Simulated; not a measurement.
# TiHBr: one candidate of a structure search, part 2 of 3

Aim: relax a trial structure of TiHBr and see where it ends.

DFT PBE+D3(BJ), scalar-relativistic, plane waves, PAW. The steps go on from the part before.

**4. Full relaxation**

The end of the coarse run is made exact in the group found at a tolerance of 0.06 Å and reduced to its primitive cell. The moments had died out, so spin is switched off.

The input, input.yaml:

```yaml
crystal:
  lattice:
    - [1.6006891414, 0.9241583067, 4.5817098268]
    - [-1.6006891414, 0.9241583067, 4.5817098268]
    - [0.0, -1.8483166134, 4.5817098268]
  atoms:
    - { symbol: Ti, position: [0.3908493663, 0.3908493663, 0.3908493663] }
    - { symbol: H, position: [0.0050111672, 0.0050111672, 0.0050111672] }
    - { symbol: Br, position: [0.1885745965, 0.1885745965, 0.1885745965] }
basis:
  ecutwfc: 420
kpoints:
  mp_grid: { grid: [18, 18, 18] }
hamiltonian:
  xc: pbe
  dispersion: d3bj
scf:
  occupations: { method: gaussian, width: 0.1 }
output:
  forces: true
  stress: true
  eigenvalues: true
  write_density: true
  write_potential: true
  elf: true
  volumetric_format: npy
relax:
  adjacent_minimum: "off"
  f_tol: 0.01
  max_steps: 80
  cell: { stress_tol: 0.05 }
```

Command:

```
$ dft run input.yaml --threads 1 --pin off --max-ram 2560MiB --backend cpu --events-out ev --progress --plain --runs-dir out
```

The program printed:

```text
Warning: RAYON_NUM_THREADS=1 ignored (pool sized by the plan → 1); use --threads N
basis.fft_grid_basis auto: the FFT boxes are laid along the combinations [[1, -1, 0], [0, 1, 0], [0, -1, 1]] of the cell's own vectors, 3.201, 4.940 and 3.201 Å long. The dense box has 24×36×24 points. Along the cell's own vectors, as sized, it would have 36×36×36, 2.25 times as many. Of the 6 symmetry operations that the crystal satisfies within crystal.symmetry.tolerance (time reversal apart; of a slab, those that keep its plane) the dense box along the cell's own vectors carries 6, and the one as laid loses 4 of those. basis.fft_grid_basis: typed keeps the cell's own vectors: state it where this run's energies or levels are differenced outside the engine with another run's, or held beside a run that keeps those vectors. Those combinations have planes normal to reciprocal vector 3, as the cell's own vectors have. Each planar average written beside output.write_density, output.write_potential has a row for each plane of the box: 24. The volumetric files lie along those combinations, not along the cell's own vectors: a cube or XSF file states them, and fields.json those of NumPy files.
[... 10 set-up lines as earlier in the session ...]
Crystal: 3 atoms, lattice volume = 40.666 Å³
Basis set: ecut = 420 eV, 819 PW (Γ), FFT grids on a1−a2, a2, −a2+a3, exchange–correlation on 48×72×48 points (8 copies of the dense FFT grid, shifted against one another)
Bands: 14, of which v1, the nominal top of the filled ones, is band 10 counted from 1 (9 counted from 0)
[... 1 set-up line as earlier in the session ...]
Space group: R3m (ITA 160), of the structure as read, at distance tolerance 3.4e-5 Å
k-points: 580 of 5832 (time reversal used)
[... 7 set-up lines as earlier in the session ...]
Initial density: superposition of atomic densities (neutral atoms: chi_scale 0, normalization atom), corrected by the library's trained network
[... 2 set-up lines as earlier in the session ...]
SCF iter   1: F=—  HF=-5301.017608 eV  |F-HF|=—  |Δ(HF+E_count)|=         —  Δρ=8.83e-3  dr2=2.61e-2  ethr=1.77e-3  ⟨swp⟩=5.7  Hψ=41509  notcnv=0
preconditioner: auto → none  [metal: Δε(μ)=0.019 eV  Ē_g=8.188 eV  σ=0.100 eV  W_gap=0.11  n_scr=8 (ndim 8)  ℏωp=20.2 eV  f_vac=0.000  D(μ)=0.65/eV (n_scr^D=2)  sad-step TF]
SCF iter   2: F=—  HF=-5301.013327 eV  |F-HF|=—  |Δ(HF+E_count)|=   4.28e-3  Δρ=4.51e-3  dr2=8.28e-3  ethr=1.31e-4  ⟨swp⟩=1.9  Hψ=14790  notcnv=0
SCF iter   3: F=—  HF=-5301.012034 eV  |F-HF|=—  |Δ(HF+E_count)|=   1.29e-3  Δρ=7.30e-4  dr2=3.30e-4  ethr=4.14e-5  ⟨swp⟩=2.2  Hψ=11572  notcnv=0
SCF iter   4: F=—  HF=-5301.012042 eV  |F-HF|=—  |Δ(HF+E_count)|=   7.72e-6  Δρ=4.16e-4  dr2=2.28e-4  ethr=1.65e-6  ⟨swp⟩=2.5  Hψ=13193  notcnv=0
SCF iter   5: F=—  HF=-5301.011975 eV  |F-HF|=—  |Δ(HF+E_count)|=   6.71e-5  Δρ=7.09e-5  dr2=1.44e-6  ethr=1.14e-6  ⟨swp⟩=2.0  Hψ=11010  notcnv=0
SCF iter   6: F=—  HF=-5301.011968 eV  |F-HF|=—  |Δ(HF+E_count)|=   7.21e-6  Δρ=2.06e-5  dr2=9.29e-8  ethr=5.00e-10  ⟨swp⟩=8.5  Hψ=63308  notcnv=0
SCF iter   7: F=-5301.011968 eV  HF=-5301.011968 eV  |F-HF|=3.27e-10  |Δ(HF+E_count)|=   7.45e-8  Δρ=2.74e-6  dr2=2.03e-9  ethr=4.65e-10  ⟨swp⟩=7.0  Hψ=50822  notcnv=0
SCF 1 converged in 7 iterations: F = -5301.011968 eV  dr2 = 2.03e-9
relax step   1: F+E_penalty+E_count = -5301.01196792 eV  Δ(F+E_penalty+E_count) = +0.000e0 eV  max|allowed force component| = 9.862e-3 eV/Å  Δτ_max = 0.0000 Å  P = +0.082 GPa  Ω = 40.666 Å³  (7 SCF iters, dr2 threshold 1.00e-7 eV, accepted)
Crystal: 3 atoms, lattice volume = 40.767 Å³
Initial density: handed on by an earlier stage of this run
Initial wavefunctions: those handed on with the density
iter 1 solved again at ethr=4.56e-7 eV; its pass at ethr=3.10e-3 eV (dr2=9.12e-5 eV) is discarded
SCF iter   1: F=—  HF=-5301.011936 eV  |F-HF|=—  |Δ(HF+E_count)|=         —  Δρ=2.83e-4  dr2=8.63e-5  ethr=4.56e-7  ⟨swp⟩=2.6  Hψ=48813  notcnv=0
preconditioner: auto → none  [metal: Δε(μ)=0.011 eV  Ē_g=8.154 eV  σ=0.100 eV  W_gap=0.06  n_scr=8 (ndim 8)  ℏωp=20.1 eV  f_vac=0.000  D(μ)=0.70/eV (n_scr^D=2)]
SCF iter   2: F=—  HF=-5301.011911 eV  |F-HF|=—  |Δ(HF+E_count)|=   2.51e-5  Δρ=1.26e-4  dr2=9.35e-6  ethr=4.32e-7  ⟨swp⟩=2.0  Hψ=10593  notcnv=0
SCF iter   3: F=—  HF=-5301.011908 eV  |F-HF|=—  |Δ(HF+E_count)|=   3.21e-6  Δρ=4.64e-5  dr2=1.55e-6  ethr=4.68e-8  ⟨swp⟩=2.0  Hψ=11001  notcnv=0
SCF iter   4: F=—  HF=-5301.011908 eV  |F-HF|=—  |Δ(HF+E_count)|=   2.86e-7  Δρ=1.41e-5  dr2=6.46e-8  ethr=7.76e-9  ⟨swp⟩=2.0  Hψ=10997  notcnv=0
iter 5 did not close the SCF: its close was put off for the readings that it lacked (scf_convergence_deferred on its scf_iter line)
SCF iter   5: F=-5301.011908 eV  HF=-5301.011908 eV  |F-HF|=1.38e-10  |Δ(HF+E_count)|=   5.93e-9  Δρ=4.35e-6  dr2=3.96e-9  ethr=3.23e-10  ⟨swp⟩=2.3  Hψ=11978  notcnv=0
SCF iter   6: F=-5301.011908 eV  HF=-5301.011908 eV  |F-HF|=3.82e-11  |Δ(HF+E_count)|=  8.75e-10  Δρ=8.02e-7  dr2=1.12e-10  ethr=1.98e-11  ⟨swp⟩=6.0  Hψ=46514  notcnv=0
SCF 2 converged in 6 iterations: F = -5301.011908 eV  dr2 = 1.12e-10
relax step   2: F+E_penalty+E_count = -5301.01190783 eV  Δ(F+E_penalty+E_count) = +6.009e-5 eV  max|allowed force component| = 1.293e-2 eV/Å  Δτ_max = 0.0028 Å  P = -0.072 GPa  Ω = 40.767 Å³  energy of the carried Pulay correction = -3.954e-5 eV  (6 SCF iters, dr2 threshold 2.01e-8 eV, rejected (line search))
Crystal: 3 atoms, lattice volume = 40.709 Å³
iter 1 solved again at ethr=1.50e-7 eV; its pass at ethr=3.10e-3 eV (dr2=3.00e-5 eV) is discarded
SCF iter   1: F=—  HF=-5301.011986 eV  |F-HF|=—  |Δ(HF+E_count)|=         —  Δρ=1.79e-4  dr2=2.83e-5  ethr=1.50e-7  ⟨swp⟩=2.6  Hψ=48681  notcnv=0
preconditioner: auto → none  [metal: Δε(μ)=0.011 eV  Ē_g=8.151 eV  σ=0.100 eV  W_gap=0.06  n_scr=8 (ndim 8)  ℏωp=20.2 eV  f_vac=0.000  D(μ)=0.69/eV (n_scr^D=2)]
SCF iter   2: F=—  HF=-5301.011976 eV  |F-HF|=—  |Δ(HF+E_count)|=   1.04e-5  Δρ=8.16e-5  dr2=3.06e-6  ethr=1.41e-7  ⟨swp⟩=2.0  Hψ=10814  notcnv=0
SCF iter   3: F=—  HF=-5301.011974 eV  |F-HF|=—  |Δ(HF+E_count)|=   1.93e-6  Δρ=3.71e-5  dr2=6.42e-7  ethr=1.53e-8  ⟨swp⟩=2.0  Hψ=11018  notcnv=0
SCF iter   4: F=—  HF=-5301.011973 eV  |F-HF|=—  |Δ(HF+E_count)|=   2.63e-7  Δρ=8.81e-6  dr2=1.95e-8  ethr=3.21e-9  ⟨swp⟩=2.0  Hψ=10978  notcnv=0
SCF iter   5: F=—  HF=-5301.011973 eV  |F-HF|=—  |Δ(HF+E_count)|=  2.72e-10  Δρ=2.21e-6  dr2=1.12e-9  ethr=9.73e-11  ⟨swp⟩=2.3  Hψ=11973  notcnv=0
SCF iter   6: F=—  HF=-5301.011973 eV  |F-HF|=—  |Δ(HF+E_count)|=  2.64e-10  Δρ=3.76e-7  dr2=3.02e-11  ethr=5.59e-12  ⟨swp⟩=2.0  Hψ=11063  notcnv=0
SCF iter   7: F=-5301.011973 eV  HF=-5301.011973 eV  |F-HF|=1.82e-12  |Δ(HF+E_count)|=  1.64e-11  Δρ=5.87e-8  dr2=7.56e-13  ethr=1.00e-12  ⟨swp⟩=6.0  Hψ=35738  notcnv=0
SCF 3 converged in 7 iterations: F = -5301.011973 eV  dr2 = 7.56e-13
relax step   3: F+E_penalty+E_count = -5301.01197342 eV  Δ(F+E_penalty+E_count) = -5.506e-6 eV  max|allowed force component| = 5.084e-3 eV/Å  Δτ_max = 0.0009 Å  P = +0.013 GPa  Ω = 40.709 Å³  energy of the carried Pulay correction = -1.698e-5 eV  (7 SCF iters, accepted)
Crystal: 3 atoms, lattice volume = 40.715 Å³
iter 1 solved again at ethr=1.14e-7 eV; its pass at ethr=3.10e-3 eV (dr2=2.28e-5 eV) is discarded
SCF iter   1: F=—  HF=-5301.011987 eV  |F-HF|=—  |Δ(HF+E_count)|=         —  Δρ=1.75e-4  dr2=2.27e-5  ethr=1.14e-7  ⟨swp⟩=2.0  Hψ=48768  notcnv=0
preconditioner: auto → none  [metal: Δε(μ)=0.012 eV  Ē_g=8.156 eV  σ=0.100 eV  W_gap=0.07  n_scr=8 (ndim 8)  ℏωp=20.2 eV  f_vac=0.000  D(μ)=0.70/eV (n_scr^D=2)]
SCF iter   2: F=—  HF=-5301.011976 eV  |F-HF|=—  |Δ(HF+E_count)|=   1.05e-5  Δρ=7.72e-5  dr2=2.67e-6  ethr=1.14e-7  ⟨swp⟩=2.0  Hψ=11021  notcnv=0
SCF iter   3: F=—  HF=-5301.011974 eV  |F-HF|=—  |Δ(HF+E_count)|=   2.52e-6  Δρ=3.75e-5  dr2=2.58e-7  ethr=1.34e-8  ⟨swp⟩=2.1  Hψ=11911  notcnv=0
SCF iter   4: F=—  HF=-5301.011974 eV  |F-HF|=—  |Δ(HF+E_count)|=   1.32e-8  Δρ=6.95e-6  dr2=9.31e-9  ethr=1.29e-9  ⟨swp⟩=2.4  Hψ=12135  notcnv=0
iter 5 did not close the SCF: its close was put off for the readings that it lacked (scf_convergence_deferred on its scf_iter line)
SCF iter   5: F=-5301.011974 eV  HF=-5301.011974 eV  |F-HF|=1.88e-10  |Δ(HF+E_count)|=  8.41e-10  Δρ=1.41e-6  dr2=2.18e-10  ethr=4.66e-11  ⟨swp⟩=2.1  Hψ=11711  notcnv=0
SCF iter   6: F=-5301.011974 eV  HF=-5301.011974 eV  |F-HF|=3.64e-12  |Δ(HF+E_count)|=  2.17e-10  Δρ=2.73e-7  dr2=9.62e-12  ethr=1.09e-12  ⟨swp⟩=5.0  Hψ=43314  notcnv=0
SCF 4 converged in 6 iterations: F = -5301.011974 eV  dr2 = 9.62e-12
relax step   4: F+E_penalty+E_count = -5301.01197377 eV  Δ(F+E_penalty+E_count) = -3.527e-7 eV  max|allowed force component| = 7.187e-3 eV/Å  Δτ_max = 0.0013 Å  P = +0.032 GPa  Ω = 40.715 Å³  energy of the carried Pulay correction = -1.997e-5 eV  (6 SCF iters, accepted)
Crystal: 3 atoms, lattice volume = 40.724 Å³
iter 1 solved again at ethr=2.98e-8 eV; its pass at ethr=3.10e-3 eV (dr2=5.96e-6 eV) is discarded
SCF iter   1: F=—  HF=-5301.011981 eV  |F-HF|=—  |Δ(HF+E_count)|=         —  Δρ=8.26e-5  dr2=5.84e-6  ethr=2.98e-8  ⟨swp⟩=1.0  Hψ=41860  notcnv=0
preconditioner: auto → none  [metal: Δε(μ)=0.010 eV  Ē_g=8.152 eV  σ=0.100 eV  W_gap=0.05  n_scr=8 (ndim 8)  ℏωp=20.2 eV  f_vac=0.000  D(μ)=0.70/eV (n_scr^D=2)]
SCF iter   2: F=—  HF=-5301.011974 eV  |F-HF|=—  |Δ(HF+E_count)|=   7.03e-6  Δρ=3.01e-5  dr2=4.79e-7  ethr=2.92e-8  ⟨swp⟩=2.0  Hψ=11014  notcnv=0
SCF iter   3: F=—  HF=-5301.011974 eV  |F-HF|=—  |Δ(HF+E_count)|=   1.29e-7  Δρ=1.43e-5  dr2=8.33e-8  ethr=2.40e-9  ⟨swp⟩=2.0  Hψ=11006  notcnv=0
SCF iter   4: F=—  HF=-5301.011974 eV  |F-HF|=—  |Δ(HF+E_count)|=   1.17e-8  Δρ=5.14e-6  dr2=9.30e-9  ethr=4.17e-10  ⟨swp⟩=1.0  Hψ=8160  notcnv=0
iter 5 did not close the SCF: its close was put off for the readings that it lacked (scf_convergence_deferred on its scf_iter line)
SCF iter   5: F=-5301.011974 eV  HF=-5301.011974 eV  |F-HF|=7.55e-11  |Δ(HF+E_count)|=   1.18e-9  Δρ=8.28e-7  dr2=2.11e-10  ethr=4.65e-11  ⟨swp⟩=2.3  Hψ=10665  notcnv=0
SCF iter   6: F=-5301.011974 eV  HF=-5301.011974 eV  |F-HF|=0.00e0  |Δ(HF+E_count)|=  1.73e-11  Δρ=1.27e-7  dr2=2.93e-12  ethr=1.06e-12  ⟨swp⟩=5.1  Hψ=42843  notcnv=0
SCF 5 converged in 6 iterations: F = -5301.011974 eV  dr2 = 2.93e-12
relax step   5: F+E_penalty+E_count = -5301.01197424 eV  Δ(F+E_penalty+E_count) = -4.635e-7 eV  max|allowed force component| = 8.476e-4 eV/Å  Δτ_max = 0.0005 Å  P = +0.003 GPa  Ω = 40.724 Å³  energy of the carried Pulay correction = -2.351e-5 eV  (6 SCF iters, accepted)
Initial wavefunctions: pseudopotential atomic-orbital guess (no wavefunctions were taken with the density)
iter 1 solved again at ethr=2.20e-7 eV; its pass at ethr=3.10e-3 eV (dr2=4.41e-5 eV) is discarded
SCF iter   1: F=—  HF=-5301.011994 eV  |F-HF|=—  |Δ(HF+E_count)|=         —  Δρ=5.89e-5  dr2=3.03e-8  ethr=2.20e-7  ⟨swp⟩=4.0  Hψ=66681  notcnv=0
eigensolver tolerance schedule: the retry pair's looser diagonalisation over-reported the residual by 1454.89 of it (diagonalisation noise at 0.12 of the residual, at the tolerance the schedule requests for it); recorded, not acted on — ethr = c·dr2/N_el stays at c = 1.0e-1
preconditioner: auto → none  [metal: Δε(μ)=0.010 eV  Ē_g=8.151 eV  σ=0.100 eV  W_gap=0.05  n_scr=8 (ndim 8)  ℏωp=20.2 eV  f_vac=0.000  D(μ)=0.70/eV (n_scr^D=2)]
SCF iter   2: F=—  HF=-5301.011996 eV  |F-HF|=—  |Δ(HF+E_count)|=   2.18e-6  Δρ=2.95e-5  dr2=7.65e-9  ethr=1.51e-10  ⟨swp⟩=2.5  Hψ=14578  notcnv=0
SCF iter   3: F=—  HF=-5301.011998 eV  |F-HF|=—  |Δ(HF+E_count)|=   2.46e-6  Δρ=2.10e-6  dr2=1.18e-9  ethr=3.82e-11  ⟨swp⟩=2.1  Hψ=11014  notcnv=0
SCF iter   4: F=—  HF=-5301.011998 eV  |F-HF|=—  |Δ(HF+E_count)|=   7.95e-9  Δρ=3.35e-7  dr2=4.97e-11  ethr=5.90e-12  ⟨swp⟩=2.0  Hψ=11012  notcnv=0
iter 5 did not close the SCF: its close was put off for the readings that it lacked (scf_convergence_deferred on its scf_iter line)
SCF iter   5: F=-5301.011998 eV  HF=-5301.011998 eV  |F-HF|=5.46e-12  |Δ(HF+E_count)|=  4.27e-11  Δρ=1.69e-7  dr2=1.43e-11  ethr=1.00e-12  ⟨swp⟩=1.3  Hψ=8657  notcnv=0
iter 6 did not close the SCF: its close was put off for the readings that it lacked (scf_convergence_deferred on its scf_iter line)
SCF iter   6: F=-5301.011998 eV  HF=-5301.011998 eV  |F-HF|=1.82e-12  |Δ(HF+E_count)|=  1.82e-12  Δρ=6.89e-8  dr2=1.95e-12  ethr=1.00e-12  ⟨swp⟩=1.0  Hψ=8120  notcnv=0
iter 7 did not close the SCF: its close was put off for the readings that it lacked (scf_convergence_deferred on its scf_iter line)
SCF iter   7: F=-5301.011998 eV  HF=-5301.011998 eV  |F-HF|=2.73e-12  |Δ(HF+E_count)|=  9.09e-13  Δρ=2.45e-8  dr2=2.45e-13  ethr=1.00e-12  ⟨swp⟩=1.0  Hψ=8120  notcnv=0
iter 8 did not close the SCF: its close was put off for the readings that it lacked (scf_convergence_deferred on its scf_iter line)
SCF iter   8: F=-5301.011998 eV  HF=-5301.011998 eV  |F-HF|=1.82e-12  |Δ(HF+E_count)|=  1.82e-12  Δρ=4.06e-9  dr2=4.01e-15  ethr=1.00e-12  ⟨swp⟩=1.0  Hψ=8121  notcnv=0
SCF iter   9: F=-5301.011998 eV  HF=-5301.011998 eV  |F-HF|=2.73e-12  |Δ(HF+E_count)|=  9.09e-13  Δρ=6.49e-10  dr2=8.14e-17  ethr=1.00e-12  ⟨swp⟩=3.2  Hψ=27453  notcnv=0
SCF 6 converged in 9 iterations: F = -5301.011998 eV  dr2 = 8.14e-17
relax step   6: F+E_penalty+E_count = -5301.01199834 eV  Δ(F+E_penalty+E_count) = -2.411e-5 eV  max|allowed force component| = 8.521e-4 eV/Å  Δτ_max = 0.0000 Å  P = +0.003 GPa  Ω = 40.724 Å³  stress off target by 1.39e-2 GPa  SCF on the basis re-selected at this cell (its energy is not comparable with the rows above)  (9 SCF iters)
basis re-selected at this cell: Δ(F+E_penalty+E_count) = -2.411e-5 eV, ΔP = +0.000 GPa vs the last step (what re-selecting the basis moved, of the pressure what is left beyond the Pulay correction that the steps carried, after the strain that the cell walked since its last selection, with what the two solves' SCF thresholds leave and, on support functions, any second-order correction that the steps lacked; it is no measure of the basis error at this ecutwfc). This SCF's stress stands 1.39e-2 GPa from its target on what of the cell is left free (relax.cell.stress_tol is 5.00e-2 GPa) and its largest allowed force component is 8.52e-4 eV/Å (relax.f_tol is 1.00e-2 eV/Å): within both
SCF converged after 9 iterations
Free energy (F): -5301.011998 eV
Harris-Foulkes:  -5301.011998 eV  (|F-HF|=2.73e-12)
Internal energy: -5301.008518 eV  (E = F + TS)
E sigma→0 (E₀):  -5301.010258 eV
Entropy (-TS):   -0.003480 eV (-1.160 meV/atom)
Fermi energy:    11.172057 eV
--- Per-component energies (eV) ---
  E_band       = -175.437201
  E_kinetic    = 421.913830
  E_local      = -1193.873303  (includes V_loc(G=0)·N_el)
  E_nonlocal   = 80.527647
  E_hartree    = 469.073405
  E_xc         = -372.275368
  E_vxc        = -239.091644  (∫ρ·V_xc dr)
  E_paw        = -3294.876524  (= ΣΔE_a)
  E_vpaw       = -183.059536  (= ΣTr[D̂ρ^β])
  E_aug_tail   = -0.001005  (compensation charges beyond the density's cutoff)
  E_ewald      = -1410.483853
  E_disp       = -1.013348  (pairwise vdW)
  E_smearing   = -0.003480  (= −TS)
  E_closure    = -0.000000  (closes the sum)
  Σ components = -5301.011998   (vs F -5301.011998, Δ=0.00e0)
--- Forces (eV/Å), atoms counted from 1 ---
  atom   1  Ti     0.00000000     0.00000000    -0.00085204
  atom   2  H      0.00000000     0.00000000     0.00009928
  atom   3  Br     0.00000000     0.00000000     0.00075285
  max |Σ_I F_I| component: 9.17e-8 eV/Å
--- Stress (GPa, compression-positive) ---
       -0.002184       0.000000       0.000000
        0.000000      -0.002184       0.000000
        0.000000       0.000000       0.013931
  P = ⅓ Tr σ = 0.0032 GPa (0.032 kbar)
--- Band table (eV; the first three rows and the last of 580) ---
  k-point 0: bands = ["-46.4631", "-23.0237", "-22.4852", "-22.4852", "-7.2202", "4.2279", "5.1501", "8.2222", "8.2222", "11.4157", "11.4157", "12.0777", "12.7647", "12.7647"]
  k-point 1: bands = ["-46.4623", "-23.0225", "-22.4922", "-22.4868", "-7.1860", "4.2324", "5.2026", "8.0273", "8.1800", "11.3206", "11.4369", "12.1235", "12.7487", "12.7875"]
  k-point 2: bands = ["-46.4600", "-23.0191", "-22.5124", "-22.4912", "-7.0857", "4.2523", "5.3405", "7.5132", "8.0595", "11.0995", "11.5096", "12.1912", "12.7417", "12.8443"]
  k-point 579: bands = ["-46.4630", "-23.0322", "-22.4854", "-22.4854", "-7.0282", "2.0721", "8.1804", "8.3942", "8.3942", "11.5511", "11.5511", "11.5588", "12.1707", "12.1707"]
--- Relaxed structure (5 steps of the walk, 4 accepted, 1 SCFs on fresh bases) ---
  F+E_penalty+E_count = -5301.01199834 eV   max|allowed force component| = 8.521e-4 eV/Å   (the final SCF, on the basis selected at the relaxed cell)
  cell:  # Å, volume = 40.7242 Å³
    - [1.601048684380163, 0.9243658889125831, 4.5861964721289645]
    - [-1.601048684380163, 0.9243658889125831, 4.5861964721289645]
    - [-7.143878797335208e-34, -1.8487317778251662, 4.5861964721289645]
  atoms:
    - { symbol: Ti, position: [0.39094196159897043, 0.39094196159897043, 0.39094196159897043] }
    - { symbol: H, position: [0.005030861758606035, 0.005030861758606035, 0.005030861758606035] }
    - { symbol: Br, position: [0.18846230664242353, 0.18846230664242353, 0.18846230664242353] }
```

Wall time 7.7 min (1 thread of Arm Neoverse N1, shared host); peak memory 0.69 GiB.

Relaxation path:

| step | E - E(step 1) (eV/cell) | largest force component (eV/Å) | pressure (GPa) | volume (Å³) |
| --- | --- | --- | --- | --- |
| 1 | 0.0000 | 0.0099 | 0.08 | 40.67 |
| 2 | 0.0001 | 0.0129 | -0.07 | 40.77 |
| 3 | 0.0000 | 0.0051 | 0.01 | 40.71 |
| 4 | 0.0000 | 0.0072 | 0.03 | 40.72 |
| 5 | 0.0000 | 0.0008 | 0.00 | 40.72 |
| 6 | 0.0000 | 0.0009 | 0.00 | 40.72 |

Step 1 is the start. Step 6 repeats the geometry before it on a plane-wave basis chosen anew for that cell, so its energy need not be comparable with the rows above. Step 2 was tried and not accepted.

Lengths and angles in the start's conventional setting:

|  | before | after | change |
| --- | --- | --- | --- |
| a (Å) | 3.201 | 3.202 | 0.0 % |
| b (Å) | 3.201 | 3.202 | 0.0 % |
| c (Å) | 13.745 | 13.759 | +0.1 % |
| volume (Å³/atom) | 13.56 | 13.57 | +0.1 % |
| shortest distance (Å) | 1.984 | 1.985 | +0.1 % |
| space group (0.01 Å) | R3m | R3m | same |

The run keeps the 6 symmetry operations of the start, so it could not have lowered the symmetry.

The maps below are laid out on this run's own conventional cell (a, b, c = 3.202, 3.202, 13.759 Å).

Density in a lattice plane of the grid's cell (edges 3.20 and 13.76 Å, at 0.000 of the third edge), which holds Ti and H and Br.

Ten even steps from '0' (0.04 e/Å³) to '9' (9.91 e/Å³):
```
000000
000000
000000
000000
000000
000000
000000
000000
000000
000000
100000
940004
410001
000000
000000
010001
010001
000000
000000
100000
```
Columns run along the first of these edges and rows up along the second, over one cell in 6 and 20 even steps from the bottom left corner. Atoms in the plane (fractional): Ti at (0.00, 0.39), H at (0.00, 0.01), Br at (0.00, 0.19).

ELF in the same plane.

Values, 12 rows by 6 columns:
```
0.04 0.07 0.39 0.63 0.39 0.07
0.05 0.25 0.77 0.88 0.77 0.25
0.54 0.29 0.09 0.12 0.09 0.29
0.57 0.38 0.19 0.17 0.19 0.38
0.03 0.09 0.39 0.56 0.39 0.09
0.10 0.33 0.77 0.84 0.77 0.33
0.40 0.59 0.10 0.21 0.10 0.59
0.54 0.16 0.20 0.58 0.20 0.16
0.90 0.85 0.40 0.04 0.40 0.85
0.01 0.66 0.75 0.13 0.75 0.66
0.21 0.16 0.09 0.15 0.09 0.16
0.99 0.93 0.21 0.08 0.21 0.93
```
Columns run along the first of these edges and rows up along the second, over one cell in 6 and 12 even steps from the bottom left corner. Atoms in the plane (fractional): Ti at (0.00, 0.39), H at (0.00, 0.01), Br at (0.00, 0.19).

Both are smooth fields of the valence electrons: close to the nuclei they are not physical.

Maxima of ELF outside the ion cores: 1.00 at H; 0.90 in the shell around Br, 0.8 Å from Br; 0.90 on the Br–Ti line, 0.9 Å from Br.

**5. Changing settings: mixing.algorithm msr1, mixing.beta 0.1**

The input, input.yaml:

```yaml
crystal:
  lattice:
    - [1.6010486844, 0.9243658889, 4.5861964721]
    - [-1.6010486844, 0.9243658889, 4.5861964721]
    - [0.0, -1.8487317778, 4.5861964721]
  atoms:
    - { symbol: Ti, position: [0.3909419616, 0.3909419616, 0.3909419616] }
    - { symbol: H, position: [0.0050308618, 0.0050308618, 0.0050308618] }
    - { symbol: Br, position: [0.1884623066, 0.1884623066, 0.1884623066] }
basis:
  ecutwfc: 420
kpoints:
  mp_grid: { grid: [18, 18, 18] }
hamiltonian:
  xc: pbe
  dispersion: d3bj
scf:
  occupations: { method: gaussian, width: 0.1 }
  mixing: { algorithm: msr1, beta: 0.1 }
output:
  forces: true
  eigenvalues: true
  stress: true
```

Command:

```
$ dft run input.yaml --threads 1 --pin off --max-ram 2560MiB --backend cpu --events-out ev --progress --plain --runs-dir out
```

The program printed, shortened:

```text
Warning: RAYON_NUM_THREADS=1 ignored (pool sized by the plan → 1); use --threads N
[...]
[... 5 set-up lines as earlier in the session ...]
[...]
Crystal: 3 atoms, lattice volume = 40.724 Å³
[...]
  atom   3  Br     0.00000000    -0.00000000     0.00067563
[...]
--- Stress (GPa, compression-positive) ---
       -0.002026       0.000000      -0.000000
        0.000000      -0.002026       0.000000
       -0.000000       0.000000       0.013513
  P = ⅓ Tr σ = 0.0032 GPa (0.032 kbar)
--- Band table (eV; the first three rows and the last of 580) ---
  k-point 0: bands = ["-46.4631", "-23.0237", "-22.4853", "-22.4853", "-7.2201", "4.2280", "5.1500", "8.2223", "8.2223", "11.4157", "11.4157", "12.0777", "12.7647", "12.7647"]
[...]
```

Run time: 57 s. Hardware: 1 thread of Arm Neoverse N1, shared host; peak memory 0.63 GiB.

```
    run     ending  energy change  pressure (GPa)  gap (eV)  force (eV/Å)  cycles     time
 step 4  converged              0             0.0      0.00          0.00       -  7.7 min
variant  converged   0.0 meV/atom             0.0      0.00          0.00       8     57 s
```

The changed mixing doesn't alter the result here (within 0.5 meV/atom).

(Part 2 of 3 ends here.)
